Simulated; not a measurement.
# IBr (iodine monobromide) at PBE-QIDH/def2-TZVP (core potential)

What is the electronic atomisation energy of IBr (iodine monobromide) at PBE-QIDH/def2-TZVP (core potential)? 

Program for the calculation: unnamed code.

33 further runs of the same task are left out: 1 that didn't finish, 32 set aside as unsound or not needed.

**1. Starting point**

IBr has 2 atoms, charge 0, and is taken as a singlet. As SMILES, `BrI`. The coordinates come from a PBE0-D4/def2-TZVP relaxation.

Bond lengths: Br1–I2 2.464 Å.

**2. A single-point energy at PBE-QIDH/def2-TZVP (core potential)**

Input file run.yaml:

```yaml
crystal:
  periodic: [false, false, false]
  atoms:
    - symbol: Br
      position_ang: [0.000000, -0.000000, -0.002890]
    - symbol: I
      position_ang: [-0.000000, 0.000000, 2.460860]
basis:
  gaussian:
    orbitals: def2-TZVP
hamiltonian:
  xc: {name: PBE-QIDH}
correlation:
  frozen_orbitals: {Br: 9, I: 4}
accuracy: high
output: {orbitals: {seedname: orbitals}}
```

Command:

```sh
$ dft run run.yaml --threads 1 --pin off --max-ram 3480MiB --events-out events.jsonl --progress --plain --runs-dir runs
```

The log of the run:

```text
Warning: RAYON_NUM_THREADS=1 ignored (pool sized by the plan → 1); use --threads N
Functional definition: PBE-QIDH
  name "PBE-QIDH"
  parameter a = 3^(-1/3)
  parameter c = 1/3
  exchange = (1 - a)*pbe_x + a*exact_x
  correlation = (1 - c)*pbe_c + c*(mp2_os + mp2_ss)
1448 factors; integrals over basis functions are off by at most 4.4e-9 eV
mean field evaluation 1: about -78119.1751 eV, gradient 9.1e0 eV
mean field evaluation 2: about -78119.2814 eV, gradient 9.5e0 eV
mean field evaluation 4: about -78119.5088 eV, gradient 1.1e0 eV
mean field evaluation 8: about -78119.5128 eV, gradient 3.1e-2 eV
mean field evaluation 16: about -78119.5128 eV, gradient 1.4e-5 eV
mean field -78119.51277486 eV, -2870.8391431683 hartree, gradient 1.7e-8 eV, S^2 0.000000; 0 other end points of the search recorded, 0 dependent functions left out
13 core orbitals not correlated: weight in the atoms' cores, before any rotation towards them, 1.000 or more for the frozen orbitals, at most 0.000 for the correlated occupied ones
reference -78119.51277551 eV, -2870.8391431923 hartree; 17, 17 occupied and 68, 68 virtual orbitals, 1448 factors
second order -22.90186606 eV of doubles, -0.00000000 eV of singles
Total energy: -78127.14673086 eV, -2871.1196858770 hartree
```

It took 9.9 s on 1 thread of Arm Neoverse V1, shared host; peak memory 0.27 GiB.

**3. The Br atom**

Input file input.yaml:

```yaml
crystal:
  periodic: [false, false, false]
  atoms:
    - symbol: Br
      position_ang: [0.000000, 0.000000, 0.000000]
basis:
  gaussian:
    orbitals: def2-TZVP
magnetization:
  spin_polarized: true
  initial_magnetization: 1
hamiltonian:
  xc: {name: PBE-QIDH}
correlation:
  frozen_orbitals: {Br: 9}
accuracy: high
```

Command:

```sh
$ dft run input.yaml --threads 1 --pin off --max-ram 3480MiB --events-out events.jsonl --progress --plain --runs-dir runs
```

The log of the run:

```text
Warning: RAYON_NUM_THREADS=1 ignored (pool sized by the plan → 1); use --threads N
[... 6 set-up lines as earlier in the session ...]
469 factors; integrals over basis functions are off by at most 4.4e-9 eV
mean field evaluation 1: about -70025.9768 eV, gradient 4.4e0 eV
mean field evaluation 2: about -70025.9809 eV, gradient 4.4e0 eV
mean field evaluation 4: about -70026.1114 eV, gradient 5.0e-1 eV
mean field evaluation 8: about -70026.1138 eV, gradient 5.5e-3 eV
mean field evaluation 16: about -70026.1138 eV, gradient 1.3e-7 eV
mean field -70026.11378457 eV, -2573.4122161781 hartree, gradient 4.5e-8 eV, S^2 0.755822; 0 other end points of the search recorded, 0 dependent functions left out
9 core orbitals not correlated: weight in the atoms' cores, before any rotation towards them, 1.000 or more for the frozen orbitals, at most 0.000 for the correlated occupied ones
reference -70026.11378508 eV, -2573.4122161971 hartree; 9, 8 occupied and 30, 31 virtual orbitals, 469 factors
second order -7.37897622 eV of doubles, -0.00000000 eV of singles
Total energy: -70028.57344382 eV, -2573.5026069886 hartree
```

Wall time 2.6 s (1 thread of Arm Neoverse V1, shared host); peak memory 0.12 GiB.

**4. The I atom, same level**

Input file job.yaml:

```yaml
crystal:
  periodic: [false, false, false]
  atoms:
    - {symbol: I, position_ang: [0.000000, 0.000000, 0.000000]}
basis:
  gaussian:
    orbitals: def2-TZVP
magnetization:
  spin_polarized: true
  initial_magnetization: 1
hamiltonian:
  xc: {name: PBE-QIDH}
correlation:
  frozen_orbitals: {I: 4}
accuracy: high
```

Run the same way, it converges to -297.53980 Eh (log not shown).

**5. Outcome**

Level: PBE-QIDH/def2-TZVP (core potential), 13 core orbitals frozen.

```
                                     quantity           value
                       molecule: total energy  -2871.11969 Eh
  molecule: HOMO energy (SCF part's orbitals)        -9.46 eV
  molecule: LUMO energy (SCF part's orbitals)        -1.78 eV
molecule: HOMO–LUMO gap (SCF part's orbitals)         7.68 eV
                        Br atom: total energy  -2573.50261 Eh
                                Br atom: ⟨S²⟩           0.756
                         I atom: total energy   -297.53980 Eh
                                 I atom: ⟨S²⟩           0.756
                electronic atomisation energy        2.103 eV
```

What this shows: Taking the molecule apart into free atoms costs 2.10 eV (48 kcal/mol), before zero-point energy and without spin-orbit coupling.
